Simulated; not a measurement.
# Au7 slab, Au28 slab: relaxing the atoms and single point

Aim: for Au7 slab, Au28 slab, 2 runs in a chain (relaxing the atoms and single point).

Computed with an electronic-structure code (DFT PBE, scalar-relativistic, plane waves, PAW, unless a step's input says otherwise).

### Step 1. The structure to begin with

The structure is trigonal, space group P-3m1 (No. 164). Conventional cell: a = 2.941 Å, b = 2.941 Å, c = 29.409 Å, α = 90.00°, β = 90.00°, γ = 120.00°. Around Au (site symmetry 3m) lie 9 Au at 2.94 Å. Au (site symmetry 3m) is surrounded by 12 Au at 2.94 Å. Au (site symmetry -3m) has 12 Au at 2.94 Å as nearest neighbours.

Structure file:

```
CELL_PARAMETERS angstrom
2.94125 0.00000 0.00000
1.47063 2.54720 0.00000
0.00000 0.00000 29.40914
ATOMIC_POSITIONS crystal
Au 0.00000 0.00000 0.25502
Au 0.33333 0.33333 0.33668
Au 0.66667 0.66667 0.41834
Au 0.00000 0.00000 0.50000
Au 0.33333 0.33333 0.58166
Au 0.66667 0.66667 0.66332
Au 0.00000 0.00000 0.74498
```

### Step 2. Relaxing the atoms: Au7 slab, no spin

Contents of input.yaml:

```yaml
crystal:
  lattice:
    - [2.9412530828, 0.0, 0.0]
    - [1.4706265414, 2.5471998886, 0.0]
    - [0.0, 0.0, 29.4091385143]
  atoms:
    - { symbol: Au, position: [0.0, 0.0, 0.2550227711] }
    - { symbol: Au, position: [0.3333333333, 0.3333333333, 0.3366818474] }
    - { symbol: Au, position: [0.6666666667, 0.6666666667, 0.4183409237] }
    - { symbol: Au, position: [0.0, 0.0, 0.5] }
    - { symbol: Au, position: [0.3333333333, 0.3333333333, 0.5816590763] }
    - { symbol: Au, position: [0.6666666667, 0.6666666667, 0.6633181526] }
    - { symbol: Au, position: [0.0, 0.0, 0.7449772289] }
scf:
  occupations: { method: gaussian, width: 0.1 }
output:
  forces: true
  stress: false
  efg: {}
  write_density: true
  write_potential: true
  elf: true
  volumetric_format: npy
hamiltonian:
  xc: pbe
efield:
  axis: 3
  dipole_correction: true
kpoints:
  mp_grid: { grid: [16, 16, 1] }
relax:
  f_tol: 0.01
```

Command:

```console
dft run input.yaml --threads 8 --pin off --max-ram 20480MiB --backend cpu --events-out ev --progress --plain --runs-dir out
```

The log of the run:

```text
Warning: RAYON_NUM_THREADS=8 ignored (pool sized by the plan → 8); use --threads N
Au: output.efg is read without spin–orbit coupling, which moves field gradients at and beside such atoms by some per cent and up to a factor of two; PAW files take it under magnetization.noncollinear and magnetization.spin_orbit
Engine: dft, aarch64-unknown-linux-gnu
Pseudopotentials: kind: paw
Pseudopotential: Au, paw, valence charge 19, recommended cutoff 420 eV (normal), Au.paw
Functional definition: PBE
  parameter kappa = 0.804
  parameter beta = 0.06672455060314922
  exchange = pbe_x(kappa = kappa, mu = beta*pi^2/3)
  correlation = pbe_c(beta = beta)
Crystal: 7 atoms, lattice volume = 220.332 Å³
Basis set: ecut = 420 eV, 4239 PW (Γ), exchange–correlation on 40×40×400 points (8 copies of the dense FFT grid, shifted against one another)
Bands: 80, of which v1, the nominal top of the filled ones, is band 67 counted from 1 (66 counted from 0)
Symmetry: 6 space group operations
k-points: 30 of 256 (time reversal used)
Non-local potential: Au, projectors of the file, l = 0: 3, l = 1: 2, l = 2: 2, l = 3: 1
PAW form: soft (Blöchl's): semilocal exchange-correlation on the pseudo side does not see the compensation charge
PAW one-centre angular grid: Au, 590 points (default); XC on 64 Gauss nodes
Initial density: superposition of atomic densities (neutral atoms: chi_scale 0, normalization atom), corrected by the library's trained network
Initial wavefunctions: pseudopotential atomic-orbital guess
Functional: x = pbe(κ = 0.804, μ = 0.2195149727645171), c = pbe(β = 0.06672455060314922)
SCF iter   1: F=—  HF=-92044.639145 eV  |F-HF|=—  |Δ(HF+E_count)|=         —  Δρ=3.75e-3  dr2=1.19e0  ethr=1.77e-3  p=-0.000 e·Å  D=-6.69e-14 V/Å  ΔV_dip=0.00 eV  dr2_dipole=7.56e-10  V_vac-E_F(+/−)=4.70/4.70 eV  ⟨swp⟩=6.9  Hψ=9499  notcnv=0  defer=59
efield: sawtooth ramp at fractional position 0.9500 (placed from the atoms, in the widest stretch of the axis that holds none; the zero of the levels goes with the place), width 0.1000; the density the first Hamiltonian is built on has a dipole p = -0.000 e·Å; the dipole correction subtracts the counter field D = -6.69e-14 V/Å, which shifts the + side's vacuum level by +0.00 eV against the − side's; the planar-averaged density in the ramp window peaks in size at 1.2e-4 e/Å³
preconditioner: auto → LDOS  [metal: Δε(μ)=0.013 eV  Ē_g=9.193 eV  σ=0.100 eV  W_gap=0.07  n_scr=52 (ndim 8)  ℏωp=22.0 eV  f_vac=0.402  D(μ)=3.73/eV (n_scr^D=16)  β→1.0]
SCF iter   2: F=—  HF=-92044.607259 eV  |F-HF|=—  |Δ(HF+E_count)|=   3.19e-2  Δρ=2.18e-3  dr2=9.20e-2  ethr=8.98e-4  p=0.000 e·Å  D=1.69e-6 V/Å  ΔV_dip=-0.00 eV  dr2_dipole=6.48e-10  V_vac-E_F(+/−)=5.12/5.12 eV  ⟨swp⟩=1.8  Hψ=2852  notcnv=0  defer=117
SCF iter   3: F=—  HF=-92044.604624 eV  |F-HF|=—  |Δ(HF+E_count)|=   2.63e-3  Δρ=1.16e-3  dr2=2.46e-2  ethr=6.92e-5  p=-0.000 e·Å  D=-3.01e-7 V/Å  ΔV_dip=0.00 eV  dr2_dipole=1.86e-10  V_vac-E_F(+/−)=5.12/5.12 eV  ⟨swp⟩=2.0  Hψ=2967  notcnv=0  defer=117
SCF iter   4: F=—  HF=-92044.602555 eV  |F-HF|=—  |Δ(HF+E_count)|=   2.07e-3  Δρ=2.59e-4  dr2=7.61e-4  ethr=1.85e-5  p=-0.000 e·Å  D=-8.85e-7 V/Å  ΔV_dip=0.00 eV  dr2_dipole=1.81e-10  V_vac-E_F(+/−)=5.20/5.20 eV  ⟨swp⟩=2.0  Hψ=2937  notcnv=0  defer=117
SCF iter   5: F=—  HF=-92044.602453 eV  |F-HF|=—  |Δ(HF+E_count)|=   1.01e-4  Δρ=6.26e-5  dr2=9.82e-6  ethr=5.72e-7  p=-0.000 e·Å  D=-6.88e-7 V/Å  ΔV_dip=0.00 eV  dr2_dipole=1.02e-10  V_vac-E_F(+/−)=5.21/5.21 eV  ⟨swp⟩=2.0  Hψ=3350  notcnv=0  defer=116
SCF iter   6: F=-92044.602455 eV  HF=-92044.602456 eV  |F-HF|=1.16e-6  |Δ(HF+E_count)|=   2.51e-6  Δρ=2.39e-5  dr2=2.36e-6  ethr=1.88e-9  p=-0.000 e·Å  D=-3.11e-7 V/Å  ΔV_dip=0.00 eV  dr2_dipole=4.30e-12  V_vac-E_F(+/−)=5.21/5.21 eV  ⟨swp⟩=12.8  Hψ=21249  notcnv=0
SCF 1 converged in 6 iterations: F = -92044.602455 eV  dr2 = 2.36e-6
  Residual-converged pass: ⟨swp⟩=1.0  Hψ=2520  notcnv=0  max |occ|·‖R‖ = 7.0e-9 eV (tolerance 1.0e-8 eV)  dr2=2.36e-6  dr2_onsite=7.22e-8  max |Δocc| = 3.0e-11
relax step   1: F+E_penalty+E_count = -92044.60245480 eV  Δ(F+E_penalty+E_count) = +0.000e0 eV  max|allowed force component| = 1.344e-1 eV/Å  Δτ_max = 0.0000 Å  (6 SCF iters, dr2 threshold 2.50e-6 eV, accepted)
[... 12 lines left out ...]
relax step   2: F+E_penalty+E_count = -92044.60236470 eV  Δ(F+E_penalty+E_count) = +9.010e-5 eV  max|allowed force component| = 1.388e-1 eV/Å  Δτ_max = 0.0620 Å  (6 SCF iters, dr2 threshold 1.13e-6 eV, rejected (line search))
[... 10 lines left out ...]
relax step   3: F+E_penalty+E_count = -92044.60245615 eV  Δ(F+E_penalty+E_count) = -1.353e-6 eV  max|allowed force component| = 1.342e-1 eV/Å  Δτ_max = 0.0000 Å  (7 SCF iters, accepted)
[... 9 lines left out ...]
relax step   4: F+E_penalty+E_count = -92044.60239149 eV  Δ(F+E_penalty+E_count) = +6.466e-5 eV  max|allowed force component| = 1.384e-1 eV/Å  Δτ_max = 0.0618 Å  (6 SCF iters, dr2 threshold 1.13e-6 eV, rejected (line search))
[... 10 lines left out ...]
relax step   5: F+E_penalty+E_count = -92044.60583405 eV  Δ(F+E_penalty+E_count) = -3.378e-3 eV  max|allowed force component| = 2.887e-3 eV/Å  Δτ_max = 0.0283 Å  (7 SCF iters, accepted)
NSCF: frozen V_eff on 30 k-points
the band table was solved once a step of the walk had ended and its energy, with any forces and stress, was formed, with the checks that follow a solve (12698 applications of the Hamiltonian). They found nothing against the state; the energy, forces and stress were not computed again (output.eigenvalues in the input reference)
WARN: The output density's exchange-correlation potential varies sharply where the density is thin. Do not read a vacuum level from v_tot or v_xc, or from such a field of the output density. On a cell that repeats whose density bears no net charge and no dipole along the vacuum's axis use v_es (v_loc + v_h of the components); under efield.dipole_correction with no amplitude use v_es + v_field, which holds any external_charges[].barrier, or the levels of the report's work_function block, which leave it out; under a non-zero efield.amplitude the vacuum is tilted and has no level; on a cell that repeats and bears such a dipole with no correction it is tilted too, and efield.dipole_correction with no amplitude gives each side of its ramp a level where efield: is served; in a cell that repeats whose density bears a net charge (total_charge, or a fill off its count) it is curved and has none; of a slab under crystal.periodic whose density bears no net charge use v_es, which has a level on each side, short of where the two are joined; of another it falls or rises all the way out and has none; of a slab beside external_charges read slab_vacuum_level instead, which it has where they leave it neutral. The grid or the basis barely resolves most such structure, and the values can differ between equally converged runs; as a rule a tighter scf.convergence.dr2_threshold does not remove it. Where the density itself ripples (under the LDA too) a higher basis.ecutwfc lessens it. The files hold the spikes' plane waves up to the density's cutoff. Files: v_tot_of_output_density and the like, and their columns of v_z.tsv (output.write_potential); v_xc_of_output_density and the like, and their columns of v_comp_z.tsv (output.write_potential_components). Measured: with its Gaussian average of σ = 0.25 Å subtracted twice, the exchange-correlation potential is over 0.1 eV at 13 of the grid points where the equally averaged density (valence and model cores) is under 1e-3 e/Å³, and 0.245 eV at the most among them, at an averaged density of 1.5e-8 e/Å³. See output.write_potential in the manual, Limitations
SCF converged after 7 iterations
Free energy (F): -92044.605834 eV
Harris-Foulkes:  -92044.605834 eV  (|F-HF|=3.00e-9)
Internal energy: -92044.589236 eV  (E = F + TS)
E sigma→0 (E₀):  -92044.597535 eV
Entropy (-TS):   -0.016598 eV (-2.371 meV/atom)
Fermi energy:    8.664884 eV
Dipole field:    D = 0.000001 V/Å  (p = 0.000001 e·Å, saw-weighted, corrected)
Work function:   Φ+ = 5.2248 eV   Φ− = 5.2249 eV
Levels:          The Fermi level and band energies are counted from a zero that moves with the ramp; work functions are not
--- Per-component energies (eV) ---
  E_band       = -2984.097559
  E_kinetic    = 4227.630631
  E_local      = -209689.045864  (includes V_loc(G=0)·N_el)
  E_nonlocal   = 521.128215
  E_hartree    = 103204.675805
  E_xc         = -1591.798090
  E_vxc        = -1920.632941  (∫ρ·V_xc dr)
  E_paw        = -67947.876107  (= ΣΔE_a)
  E_vpaw       = -2532.540588  (= ΣTr[D̂ρ^β])
  E_aug_tail   = 0.009749  (compensation charges beyond the density's cutoff)
  E_efield     = 0.000000  (sawtooth field / dipole correction)
  E_vefield    = 0.000000  (∫n·V_field dr)
  E_ewald      = 79230.686425
  E_smearing   = -0.016598  (= −TS)
  E_closure    = -0.000000  (closes the sum)
  Σ components = -92044.605834   (vs F -92044.605834, Δ=0.00e0)
--- Forces (eV/Å), atoms counted from 1 ---
  atom   1  Au    -0.00000000    -0.00000000    -0.00288751
  atom   2  Au    -0.00000000    -0.00000000     0.00059760
  atom   3  Au    -0.00000000     0.00000000     0.00082461
  atom   4  Au    -0.00000000    -0.00000000    -0.00000015
  atom   5  Au     0.00000000    -0.00000000    -0.00082472
  atom   6  Au    -0.00000000     0.00000000    -0.00059779
  atom   7  Au    -0.00000000     0.00000000     0.00288725
  max |Σ_I F_I| component: 7.14e-7 eV/Å
--- PAW observables at the nuclei: V_zz in 10²¹ V/m², potentials from the cell's mean, atoms counted from 1 ---
  atom   1  Au V_zz =    +9.300300   η = 0.0000   by run symmetry: allowed
            electrostatic potential = -16449.649151 V   contact ρ = none
  atom   2  Au V_zz =    -0.204471   η = 0.0000   by run symmetry: allowed
            electrostatic potential = -16449.338587 V   contact ρ = none
  atom   3  Au V_zz =    +1.857698   η = 0.0000   by run symmetry: allowed
            electrostatic potential = -16449.322122 V   contact ρ = none
  atom   4  Au V_zz =    +0.480000   η = 0.0000   by run symmetry: allowed
            electrostatic potential = -16449.305768 V   contact ρ = none
  atom   5  Au V_zz =    +1.857693   η = 0.0000   by run symmetry: allowed
            electrostatic potential = -16449.322106 V   contact ρ = none
  atom   6  Au V_zz =    -0.204476   η = 0.0000   by run symmetry: allowed
            electrostatic potential = -16449.338563 V   contact ρ = none
  atom   7  Au V_zz =    +9.300294   η = 0.0000   by run symmetry: allowed
            electrostatic potential = -16449.649119 V   contact ρ = none
--- Band table (eV; the first three rows and the last of 30) ---
  k-point 0: bands = ["-96.5386", "-96.5236", "-96.5229", "-96.4989", "-96.4989", "-96.1321", "-96.1321", "-48.0722", "-48.0256", "-47.9748", "-47.9269", "-47.9260", "-47.9260", "-47.9080", "-47.9080", "-47.9080", "-47.9034", "-47.9034", "-47.8886", "-47.8886", "-47.8880", "-47.8880", "-47.5453", "-47.5453", "-47.5453", "-47.5453", "-47.5196", "-47.5196", "-0.4475", "0.0380", "0.7239", "1.4123", "1.8084", "2.0343", "2.0477", "4.2149", "4.2188", "4.3129", "4.3129", "4.3586", "4.3586", "4.3608", "4.4274", "4.4274", "4.5091", "4.5091", "4.5393", "4.5393", "4.5779", "4.8877", "4.8877", "4.8881", "4.8881", "5.2178", "5.6779", "5.6779", "5.7035", "5.7035", "5.8433", "5.8433", "6.1039", "6.1039", "6.4109", "6.4109", "6.4217", "6.6723", "6.6723", "6.7946", "6.7946", "8.2085", "8.7675", "12.6524", "13.5975", "13.7686", "15.0729", "15.1832", "17.0376", "17.3992", "19.4800", "19.9668"]
[... 3 lines left out ...]
--- Relaxed structure (5 steps of the walk, 3 accepted, 0 SCFs on fresh bases) ---
  F+E_penalty+E_count = -92044.60583405 eV   max|allowed force component| = 2.887e-3 eV/Å
  atoms:
    - { symbol: Au, position: [1.0355199316803359e-19, 4.14207972672115e-20, 0.2551197127043939] }
    - { symbol: Au, position: [0.33333333333333337, 0.3333333333333333, 0.3376429316718035] }
    - { symbol: Au, position: [0.6666666666666667, 0.6666666666666666, 0.41875661487313903] }
    - { symbol: Au, position: [8.664451452942467e-25, 3.465780576293532e-25, 0.5000000008111344] }
    - { symbol: Au, position: [0.33333333333333337, 0.3333333333333333, 0.5812433864303864] }
    - { symbol: Au, position: [0.6666666666666667, 0.6666666666666666, 0.6623570689844526] }
    - { symbol: Au, position: [-1.0355495303087785e-19, -4.1421981212348e-20, 0.7448802845246904] }
```

Run time: 24 s. Hardware: 8 threads of Arm Neoverse V2, shared host; peak memory 1.3 GiB.

Step by step:

```csv
step,E - E(step 1) (eV/cell),largest force component (eV/Å)
1,0.0000,0.1344
2,0.0001,0.1388
3,0.0000,0.1342
4,0.0001,0.1384
5,-0.0034,0.0029
```

Step 1 is the start. Steps 2, 4 were tried and not accepted.

A dipole layer in the vacuum cancels the field that periodic copies would set up if the slab's two faces differ.

Density in a lattice plane of the grid's cell (edges 2.94 and 29.41 Å, at 0.000 of the third edge), which holds Au.

Values in e/Å³, 12 rows by 6 columns:
```
 0.00  0.00  0.00  0.00  0.00  0.00
 0.00  0.00  0.00  0.00  0.00  0.00
13.89  7.22  0.81  0.26  0.81  7.22
 0.17  0.29  0.81  1.60  0.81  0.28
 0.17  0.29  0.84  1.66  0.84  0.29
14.91  7.69  0.86  0.27  0.86  7.69
 0.17  0.29  0.84  1.66  0.84  0.29
 0.17  0.28  0.81  1.60  0.81  0.29
13.89  7.22  0.81  0.26  0.81  7.22
 0.00  0.00  0.00  0.00  0.00  0.00
 0.00  0.00  0.00  0.00  0.00  0.00
 0.00  0.00  0.00  0.00  0.00  0.00
```
Columns run along the first of these edges and rows up along the second, over one cell in 6 and 12 even steps from the bottom left corner. Atoms in the plane (fractional): Au at (0.00, 0.26), Au at (0.00, 0.50), Au at (1.00, 0.74).

ELF in the same plane.

Values, 12 rows by 6 columns:
```
0.00 0.00 0.00 0.00 0.00 0.00
0.03 0.03 0.02 0.01 0.02 0.03
0.75 0.59 0.34 0.22 0.34 0.59
0.18 0.21 0.35 0.43 0.35 0.21
0.18 0.22 0.35 0.43 0.35 0.22
0.78 0.60 0.35 0.20 0.35 0.60
0.18 0.22 0.35 0.43 0.35 0.22
0.18 0.21 0.35 0.43 0.35 0.21
0.75 0.59 0.34 0.22 0.34 0.59
0.03 0.03 0.02 0.01 0.02 0.03
0.00 0.00 0.00 0.00 0.00 0.00
0.00 0.00 0.00 0.00 0.00 0.00
```
Columns run along the first of these edges and rows up along the second, over one cell in 6 and 12 even steps from the bottom left corner. Atoms in the plane (fractional): Au at (0.00, 0.26), Au at (0.00, 0.50), Au at (1.00, 0.74).

Both are smooth fields of the valence electrons: close to the nuclei they are not physical.

### Step 3. Single point

It takes the final geometry of step 2: a supercell is built.

Contents of input.yaml:

```yaml
crystal:
  lattice:
    - [5.8825061655, 0.0, 0.0]
    - [2.9412530828, 5.0943997773, 0.0]
    - [0.0, 0.0, 29.4091385143]
  atoms:
    - { symbol: Au, position: [0.0, 0.0, 0.2551197127] }
    - { symbol: Au, position: [0.0, 0.5, 0.2551197127] }
    - { symbol: Au, position: [0.5, 0.0, 0.2551197127] }
    - { symbol: Au, position: [0.5, 0.5, 0.2551197127] }
    - { symbol: Au, position: [0.1666666667, 0.1666666667, 0.3376429317] }
    - { symbol: Au, position: [0.1666666667, 0.6666666667, 0.3376429317] }
    - { symbol: Au, position: [0.6666666667, 0.1666666667, 0.3376429317] }
    - { symbol: Au, position: [0.6666666667, 0.6666666667, 0.3376429317] }
    - { symbol: Au, position: [0.3333333333, 0.3333333333, 0.4187566149] }
    - { symbol: Au, position: [0.3333333333, 0.8333333333, 0.4187566149] }
    - { symbol: Au, position: [0.8333333333, 0.3333333333, 0.4187566149] }
    - { symbol: Au, position: [0.8333333333, 0.8333333333, 0.4187566149] }
    - { symbol: Au, position: [0.0, 0.0, 0.5000000008] }
    - { symbol: Au, position: [0.0, 0.5, 0.5000000008] }
    - { symbol: Au, position: [0.5, 0.0, 0.5000000008] }
    - { symbol: Au, position: [0.5, 0.5, 0.5000000008] }
    - { symbol: Au, position: [0.1666666667, 0.1666666667, 0.5812433864] }
    - { symbol: Au, position: [0.1666666667, 0.6666666667, 0.5812433864] }
    - { symbol: Au, position: [0.6666666667, 0.1666666667, 0.5812433864] }
    - { symbol: Au, position: [0.6666666667, 0.6666666667, 0.5812433864] }
    - { symbol: Au, position: [0.3333333333, 0.3333333333, 0.662357069] }
    - { symbol: Au, position: [0.3333333333, 0.8333333333, 0.662357069] }
    - { symbol: Au, position: [0.8333333333, 0.3333333333, 0.662357069] }
    - { symbol: Au, position: [0.8333333333, 0.8333333333, 0.662357069] }
    - { symbol: Au, position: [0.5, 0.5, 0.7448802845] }
    - { symbol: Au, position: [0.5, 0.0, 0.7448802845] }
    - { symbol: Au, position: [0.0, 0.5, 0.7448802845] }
    - { symbol: Au, position: [0.0, 0.0, 0.7448802845] }
  defects:
    - { substitution: { at: 24, symbol: Au_h } }
    - { substitution: { at: 25, symbol: Au_h } }
    - { substitution: { at: 26, symbol: Au_h } }
    - { substitution: { at: 27, symbol: Au_h } }
    - { substitution: { at: 20, symbol: Au_h } }
    - { substitution: { at: 21, symbol: Au_h } }
    - { substitution: { at: 22, symbol: Au_h } }
    - { substitution: { at: 23, symbol: Au_h } }
    - { substitution: { at: 12, symbol: Au_h } }
    - { substitution: { at: 13, symbol: Au_h } }
    - { substitution: { at: 14, symbol: Au_h } }
    - { substitution: { at: 15, symbol: Au_h } }
scf:
  occupations: { method: gaussian, width: 0.1 }
output:
  forces: true
  stress: false
  core_levels: { shells: { Au_h: "4f" }, counted_from: fermi_level }
hamiltonian:
  xc: pbe
efield:
  axis: 3
  dipole_correction: true
kpoints:
  mp_grid: { grid: [8, 8, 1] }
```

Command:

```console
dft run input.yaml --threads 8 --pin off --max-ram 20480MiB --backend cpu --events-out ev --progress --plain --runs-dir out
```

The log of the run, shortened:

```text
Warning: RAYON_NUM_THREADS=8 ignored (pool sized by the plan → 8); use --threads N
[...]
[... 3 set-up lines as earlier in the session ...]
[...]
Crystal: 28 atoms, lattice volume = 881.328 Å³
Basis set: ecut = 420 eV, 17115 PW (Γ), exchange–correlation on 80×80×400 points (8 copies of the dense FFT grid, shifted against one another)
Bands: 320, of which v1, the nominal top of the filled ones, is band 266 counted from 1 (265 counted from 0)
Symmetry: 24 space group operations
Space group: P3m1 (ITA 156), of the structure as read, at distance tolerance 9.6e-5 Å
k-points: 10 of 64 (time reversal used)
[...]
  atom   7  Au       0.00000000    -0.00000000     0.00060792
  atom   8  Au       0.00000000    -0.00000000     0.00060792
[...]
--- Band table (eV; the first three rows and the last of 10) ---
[...]
--- Core levels from the Fermi level (as output.core_levels.counted_from types it; a hole's nearest image at 5.9 Å) ---
  the holes have no spin: the levels are from a Fermi level or over no gap that is told, and spin could raise a moment that the run has not. Unless the cell is a magnet or has open f shells, set output.core_levels.add_spin: always
  atom         alike  shell      binding/eV   shift/eV difference/eV images/eV   SCF
  Au_h 12          4     4f          84.651     +0.000        84.651         –    10
  Au_h 20          4     4f          84.575     -0.077        84.575         –    10
  Au_h 24          4     4f          84.242     -0.409        84.242         –    10
  the dataset of Au_h with a 4f hole: scattering error 0.003 eV; free atom: scalar-relativistic, large and small components
  the two lines of Au_h's 4f: 4f5/2 +2.084 eV and 4f7/2 -1.563 eV off its levels, 3 : 4 in strength
```

Wall time 4 min (8 threads of Arm Neoverse V2, shared host); peak memory 9.4 GiB.

### Step 4. Results

```
step     system   k mesh  energy (eV)  gap on the mesh (eV)   time
   2   Au7 slab  16×16×1   -92044.598                  0.00   24 s
   3  Au28 slab    8×8×1  -368178.390                  0.00  4 min
```

Totals of different systems or levels have different zeros; only balanced differences at one level mean anything.

In words: Spin-orbit coupling is left out for Au.
